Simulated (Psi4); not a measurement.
**SiF3 (trifluorosilyl) at UDSD-PBEP86/aug-cc-pVDZ (density fitting for correlation)**

What is the vertical electron affinity of SiF3 (trifluorosilyl) at UDSD-PBEP86/aug-cc-pVDZ (density fitting for correlation)? 

The results are computed with Psi4 1.11.

### 1 Starting point

SiF3 has 4 atoms, charge 0, and is taken as a doublet. SMILES: `F[Si](F)F`. Geometry: relaxed at PBE0-D4/def2-TZVP.

Bond lengths: F1–Si2 1.581 Å, Si2–F3 1.581 Å, Si2–F4 1.581 Å. Angles: F1–Si2–F3 107.9°, F1–Si2–F4 107.9°, F3–Si2–F4 107.9°.

### 2 A single-point energy at UDSD-PBEP86/aug-cc-pVDZ (density fitting for correlation)

input.in

```
memory 1600 mb

molecule {
  0 2
  F      0.784850    -0.507040     1.151700
  Si    -0.282750     0.213060     0.234280
  F     -0.994260    -0.892250    -0.644340
  F      0.492160     1.186230    -0.741640
  symmetry c1
}

set {
  basis aug-cc-pVDZ
  reference uks
  puream true
  e_convergence 1e-09
  d_convergence 1e-08
  scf_type pk
  dft_radial_points 99
  dft_spherical_points 590
  num_frozen_docc 8
  maxiter 100
}

energy("dsd-pbep86")
print_variables()
```

Run with:

```bash
$ psi4 -i input.in -o input.out -n 1
```

input.out:

```text
Psi4 1.11 release

   => Loading Basis Set <=

    Name: AUG-CC-PVDZ
    Role: ORBITAL
    Keyword: BASIS

         ---------------------------------------------------------
                                   SCF
                              UKS Reference
                        1 Threads,   1525 MiB Core
         ---------------------------------------------------------

  ==> Geometry <==

    Molecular point group: c1
    Full point group: C1

    Geometry (in Angstrom), charge = 0, multiplicity = 2:

       Center              X                  Y                   Z               Mass
    ------------   -----------------  -----------------  -----------------  -----------------
         F            0.814726587811    -0.529552841022     1.126944962007    18.998403162730
         SI          -0.252873412189     0.190547158978     0.209524962007    27.976926534650
         F           -0.964383412189    -0.914762841022    -0.669095037993    18.998403162730
         F            0.522036587811     1.163717158978    -0.766395037993    18.998403162730

  Running in c1 symmetry.

  Rotational constants: A =      0.24749  B =      0.24742  C =      0.13570 [cm^-1]
  Rotational constants: A =   7419.59682  B =   7417.31794  C =   4068.29373 [MHz]
  Nuclear repulsion =  176.798451223300987

  Charge       = 0
  Multiplicity = 2
  Electrons    = 41
  Nalpha       = 21
  Nbeta        = 20

  ==> Algorithm <==

  SCF Algorithm Type is PK.
  DIIS enabled.
  MOM disabled.
  Fractional occupation disabled.
  Guess Type is SAD.
  Energy threshold   = 1.00e-09
  Density threshold  = 1.00e-08
  Integral threshold = 1.00e-12

  ==> Primary Basis <==

  Basis Set: AUG-CC-PVDZ
    Blend: AUG-CC-PVDZ
    Number of shells: 38
    Number of basis functions: 96
    Number of Cartesian functions: 104
    Spherical Harmonics?: true
    Max angular momentum: 2

  ==> DFT Potential <==

   => LibXC <=

    Version 7.1.2

   => Composite Functional: DSD-PBEP86 <=

    DSD-PBEP86 SCS Double Hybrid XC Functional (not dispersion corrected)

    Deriv               =              1
    GGA                 =           TRUE
    Meta                =          FALSE

    Exchange Hybrid     =           TRUE
    MP2 Hybrid          =           TRUE

   => Exchange Functionals <=

    0.2800     XC_GGA_X_PBE

   => Exact (HF) Exchange <=

    0.7200               HF

   => Correlation Functionals <=

    0.4400     XC_GGA_C_P86

   => MP2 Correlation <=

    MP2 SCS Hybrid      =           TRUE
    MP2 OS Alpha        =       0.510000
    MP2 SS Alpha        =       0.360000

   => LibXC Density Thresholds  <==

    XC_GGA_C_P86:  1.00E-15
    XC_GGA_X_PBE:  1.00E-15

   => Molecular Quadrature <=

    Radial Scheme          =       TREUTLER
    Pruning Scheme         =           NONE
    Nuclear Scheme         =       TREUTLER

    Blocking Scheme        =         OCTREE
    BS radius alpha        =              1
    Pruning alpha          =              1
    Radial Points          =             99
    Spherical Points       =            590
    Total Points           =         228401
    Total Blocks           =           1706
    Max Points             =            256
    Max Functions          =             96
    Weights Tolerance      =       1.00E-15

  ==> Integral Setup <==

  Using in-core PK algorithm.
   Calculation information:
      Number of atoms:                   4
      Number of AO shells:              38
      Number of primitives:            128
      Number of atomic orbitals:       104
      Number of basis functions:        96

      Integral cutoff                 1.00e-12
      Number of threads:                 1

  Performing in-core PK
  Using 21682992 doubles for integral storage.
  We computed 272420 shell quartets total.
  Whereas there are 274911 unique shell quartets.

  ==> DiskJK: Disk-Based J/K Matrices <==

    J tasked:                  Yes
    K tasked:                  Yes
    wK tasked:                  No
    Memory [MiB]:              648
    Schwarz Cutoff:          1E-12

  Cached 50.0% of DFT collocation blocks in 0.268 [GiB].

  Minimum eigenvalue in the overlap matrix is 1.0713283855E-03.
  Reciprocal condition number of the overlap matrix is 1.8618203287E-04.
    Using symmetric orthogonalization.

  ==> Pre-Iterations <==

  SCF Guess: Superposition of Atomic Densities via on-the-fly atomic UHF (no occupation information).

   -------------------------
    Irrep   Nso     Nmo
   -------------------------
     A         96      96
   -------------------------
    Total      96      96
   -------------------------

  ==> Iterations <==

                        Total Energy        Delta E     RMS |[F,P]|

   @UKS iter SAD:  -587.30257106359090   -5.87303e+02   0.00000e+00
   @UKS iter   1:  -587.99803367633410   -6.95463e-01   5.57767e-03 ADIIS/DIIS
   @UKS iter   2:  -588.02823192395681   -3.01982e-02   4.96411e-03 ADIIS/DIIS
   @UKS iter   3:  -588.09768032538091   -6.94484e-02   1.92120e-04 ADIIS/DIIS
   @UKS iter   4:  -588.09810392763211   -4.23602e-04   3.32260e-05 DIIS
   @UKS iter   5:  -588.09811917865409   -1.52510e-05   7.29816e-06 DIIS
   @UKS iter   6:  -588.09811980719019   -6.28536e-07   2.40609e-06 DIIS
   @UKS iter   7:  -588.09811987193950   -6.47493e-08   6.94314e-07 DIIS
   @UKS iter   8:  -588.09811987833370   -6.39420e-09   1.17544e-07 DIIS
   @UKS iter   9:  -588.09811987847945   -1.45747e-10   5.72119e-08 DIIS
   @UKS iter  10:  -588.09811987849560   -1.61435e-11   2.22368e-08 DIIS
   @UKS iter  11:  -588.09811987849901   -3.41061e-12   5.76119e-09 DIIS
  Energy and wave function converged.

  ==> Post-Iterations <==

   Electrons on quadrature grid:
      Nalpha   =   20.9999989171 ; deviation = -1.083e-06
      Nbeta    =   19.9999989308 ; deviation = -1.069e-06
      Ntotal   =   40.9999978478 ; deviation = -2.152e-06

   @Spin Contamination Metric:   1.648615385E-03
   @S^2 Expected:                7.500000000E-01
   @S^2 Observed:                7.516486154E-01
   @S   Expected:                5.000000000E-01
   @S   Observed:                5.000000000E-01

    Orbital Energies [Eh]
    ---------------------

    Alpha Occupied:

       1A    -68.018877     2A    -25.781883     3A    -25.781863
       4A    -25.781855     5A     -5.989728     6A     -4.182179
       7A     -4.178628     8A     -4.178628     9A     -1.524711
      10A     -1.496248    11A     -1.496224    12A     -0.772344
      13A     -0.691504    14A     -0.691483    15A     -0.663407
      16A     -0.634557    17A     -0.634547    18A     -0.607317
      19A     -0.607297    20A     -0.590969    21A     -0.380513

    Alpha Virtual:

      22A      0.040770    23A      0.040779    24A      0.045465
      25A      0.055087    26A      0.129616    27A      0.129650
      28A      0.178540    29A      0.178542    30A      0.203012
      31A      0.221767    32A      0.233755    33A      0.233758
      34A      0.272535    35A      0.278389    36A      0.299972
      37A      0.299977    38A      0.313810    39A      0.315974
      40A      0.315983    41A      0.362533    42A      0.362594
      43A      0.390652    44A      0.516665    45A      0.516685
      46A      0.537313    47A      0.605099    48A      0.605127
      49A      0.666506    50A      0.671393    51A      0.671415
      52A      0.820401    53A      0.925644    54A      0.925653
      55A      1.221539    56A      1.236757    57A      1.274056
      58A      1.274148    59A      1.364078    60A      1.364087
      61A      1.430236    62A      1.430261    63A      1.453805
      64A      1.454358    65A      1.454405    66A      1.479177
      67A      1.509700    68A      1.509763    69A      1.595395
      70A      1.598930    71A      1.615787    72A      1.615853
      73A      1.890103    74A      1.907185    75A      1.907243
      76A      1.997903    77A      2.149694    78A      2.149756
      79A      3.013885    80A      3.026600    81A      3.026888
      82A      4.641537    83A      4.674486    84A      4.697130
      85A      4.697204    86A      4.703944    87A      4.703979
      88A      4.816148    89A      4.816200    90A      4.834933
      91A      4.835008    92A      4.867467    93A      4.877979
      94A      4.894579    95A      4.896077    96A      4.896138

    Beta Occupied:

       1A    -68.013259     2A    -25.778367     3A    -25.778349
       4A    -25.778338     5A     -5.980168     6A     -4.174628
       7A     -4.174627     8A     -4.166996     9A     -1.514598
      10A     -1.486121    11A     -1.486098    12A     -0.753010
      13A     -0.678454    14A     -0.678436    15A     -0.643296
      16A     -0.623602    17A     -0.623594    18A     -0.602252
      19A     -0.602231    20A     -0.588648

    Beta Virtual:

      21A     -0.050310    22A      0.046427    23A      0.046431
      24A      0.050082    25A      0.075355    26A      0.162308
      27A      0.162328    28A      0.184411    29A      0.184422
      30A      0.217477    31A      0.223517    32A      0.234770
      33A      0.234773    34A      0.279654    35A      0.283955
      36A      0.302461    37A      0.302467    38A      0.314271
      39A      0.324332    40A      0.324340    41A      0.371775
      42A      0.371842    43A      0.405063    44A      0.527988
      45A      0.528015    46A      0.554505    47A      0.617992
      48A      0.618026    49A      0.685889    50A      0.685909
      51A      0.710950    52A      0.836371    53A      0.940459
      54A      0.940471    55A      1.227740    56A      1.236945
      57A      1.274166    58A      1.274259    59A      1.373320
      60A      1.373337    61A      1.432442    62A      1.432456
      63A      1.454025    64A      1.460999    65A      1.461042
      66A      1.484494    67A      1.513523    68A      1.513588
      69A      1.596569    70A      1.603496    71A      1.621282
      72A      1.621347    73A      1.896846    74A      1.919710
      75A      1.919763    76A      2.000701    77A      2.152911
      78A      2.152973    79A      3.021770    80A      3.034034
      81A      3.034322    82A      4.647872    83A      4.679855
      84A      4.699067    85A      4.699140    86A      4.707895
      87A      4.707932    88A      4.823841    89A      4.823895
      90A      4.841193    91A      4.841266    92A      4.870449
      93A      4.880542    94A      4.901360    95A      4.901419
      96A      4.902428

    Final Occupation by Irrep:
              A
    DOCC [    20 ]
    SOCC [     1 ]
    NA   [    21 ]
    NB   [    20 ]

  @UKS Final Energy:  -588.09811987849901

   => Energetics <=

    Nuclear Repulsion Energy =            176.7984512233009866
    One-Electron Energy =               -1170.3878942313504012
    Two-Electron Energy =                 420.3727025561117898
    DFT Exchange-Correlation Energy =     -14.8813794265611872
    Empirical Dispersion Energy =           0.0000000000000000
    VV10 Nonlocal Energy =                  0.0000000000000000
    Total Energy =                       -588.0981198784988919

  UHF NO Occupations:
  HONO-2 :   19  A 1.9998894
  HONO-1 :   20  A 1.9994759
  HONO-0 :   21  A 1.0000000
  LUNO+0 :   22  A 0.0005241
  LUNO+1 :   23  A 0.0001106
  LUNO+2 :   24  A 0.0001105
  LUNO+3 :   25  A 0.0000294

Computation Completed

Properties will be evaluated at   0.000000,   0.000000,   0.000000 [a0]

Properties computed using the SCF density matrix

 Multipole Moments:

 ------------------------------------------------------------------------------------
     Multipole            Electronic (a.u.)      Nuclear  (a.u.)        Total (a.u.)
 ------------------------------------------------------------------------------------

 L = 1.  Multiply by 2.5417464519 to convert [e a0] to [Debye]
 Dipole X            :         -0.0115780           -0.3567990           -0.3683770
 Dipole Y            :          0.0085192            0.2688580            0.2773771
 Dipole Z            :          0.0094453            0.2956353            0.3050806
 Magnitude           :                                                    0.5529140

 ------------------------------------------------------------------------------------

	total time  =         17 seconds =       0.28 minutes

   => Loading Basis Set <=

    Name: (AUG-CC-PVDZ AUX)
    Role: RIFIT
    Keyword: DF_BASIS_MP2

	 --------------------------------------------------------
	                          DF-MP2
	      2nd-Order Density-Fitted Moller-Plesset Theory
	              UMP2 Wavefunction,   1 Threads

	 --------------------------------------------------------

	 --------------------------------------------------------
	                 NBF =    96, NAUX =   308
	 --------------------------------------------------------
	   CLASS    FOCC     OCC    AOCC    AVIR     VIR    FVIR
	   ALPHA       8      21      13      75      75       0
	    BETA       8      20      12      76      76       0
	 --------------------------------------------------------

	-----------------------------------------------------------
	 ==================> DF-MP2 Energies <====================
	-----------------------------------------------------------
	 Reference Energy          =    -588.0981198784990056 [Eh]
	 Singles Energy            =      -0.0000000000000000 [Eh]
	 Same-Spin Energy          =      -0.2136331441952165 [Eh]
	 Opposite-Spin Energy      =      -0.5486394429675371 [Eh]
	 Correlation Energy        =      -0.7622725871627536 [Eh]
	 Total Energy              =    -588.8603924656617892 [Eh]
	-----------------------------------------------------------
	 ================> DF-SCS-MP2 Energies <==================
	-----------------------------------------------------------
	 SCS Same-Spin Scale       =       0.3600000000000000 [-]
	 SCS Opposite-Spin Scale   =       0.5100000000000000 [-]
	 SCS Same-Spin Energy      =      -0.0769079319102779 [Eh]
	 SCS Opposite-Spin Energy  =      -0.2798061159134439 [Eh]
	 SCS Correlation Energy    =      -0.7295783796261166 [Eh]
	 SCS Total Energy          =    -588.8276982581251104 [Eh]
	-----------------------------------------------------------

    DSD-PBEP86 Energy Summary
    -------------------------
    DFT Reference Energy                  =  -588.0981198784990056
    Scaled MP2 Correlation                =    -0.3567140478237218
    @Final double-hybrid DFT total energy =  -588.4548339263227490

	total time  =          1 seconds =       0.02 minutes

  Variable Map:
  ----------------------------------------------------------------------------
  "CURRENT ENERGY"                             =>    -588.454833926323
  "CURRENT REFERENCE ENERGY"                   =>    -588.098119878499
  "DD SOLVATION ENERGY"                        =>       0.000000000000
  "DFT FUNCTIONAL TOTAL ENERGY"                =>    -588.098119878499
  "DFT TOTAL ENERGY"                           =>    -588.454833926323
  "DFT VV10 ENERGY"                            =>       0.000000000000
  "DFT XC ENERGY"                              =>     -14.881379426561
  "DOUBLE-HYBRID CORRECTION ENERGY"            =>      -0.356714047824
  "DSD-PBEP86 DOUBLE-HYBRID CORRECTION ENERGY" =>      -0.356714047824
  "DSD-PBEP86 TOTAL ENERGY"                    =>    -588.454833926323
  "GRID ELECTRONS ALPHA"                       =>      20.999998917075
  "GRID ELECTRONS BETA"                        =>      19.999998930771
  "GRID ELECTRONS TOTAL"                       =>      40.999997847845
  "NUCLEAR REPULSION ENERGY"                   =>     176.798451223301
  "ONE-ELECTRON ENERGY"                        =>   -1170.387894231350
  "PCM POLARIZATION ENERGY"                    =>       0.000000000000
  "PE ENERGY"                                  =>       0.000000000000
  "SCF ITERATION ENERGY"                       =>    -588.098119878499
  "SCF ITERATIONS"                             =>      11.000000000000
  "SCF TOTAL ENERGY"                           =>    -588.098119878499
  "TWO-ELECTRON ENERGY"                        =>     420.372702556112
  "XC GRID RADIAL POINTS"                      =>      99.000000000000
  "XC GRID SPHERICAL POINTS"                   =>     590.000000000000
  "XC GRID TOTAL POINTS"                       =>  228401.000000000000

  Array Variable Map:
  ----------------------------------------------------------------------------
  "CURRENT DIPOLE"                             =>      -0.368377009580 ... 0.305080567974 1 by 3
  "SCF DIPOLE"                                 =>      -0.368377009580 ... 0.305080567974 1 by 3
  "SCF TOTAL ENERGIES"                         =>    -587.302571063591 ... -588.098119878499 1 by 12

    Psi4 run time: 0:00:17.80
```

Run time: 19 s. Hardware: 1 thread of Intel Xeon at 2.70GHz, shared host; peak memory 0.73 GiB.

(Part 1 of 2 ends here.)
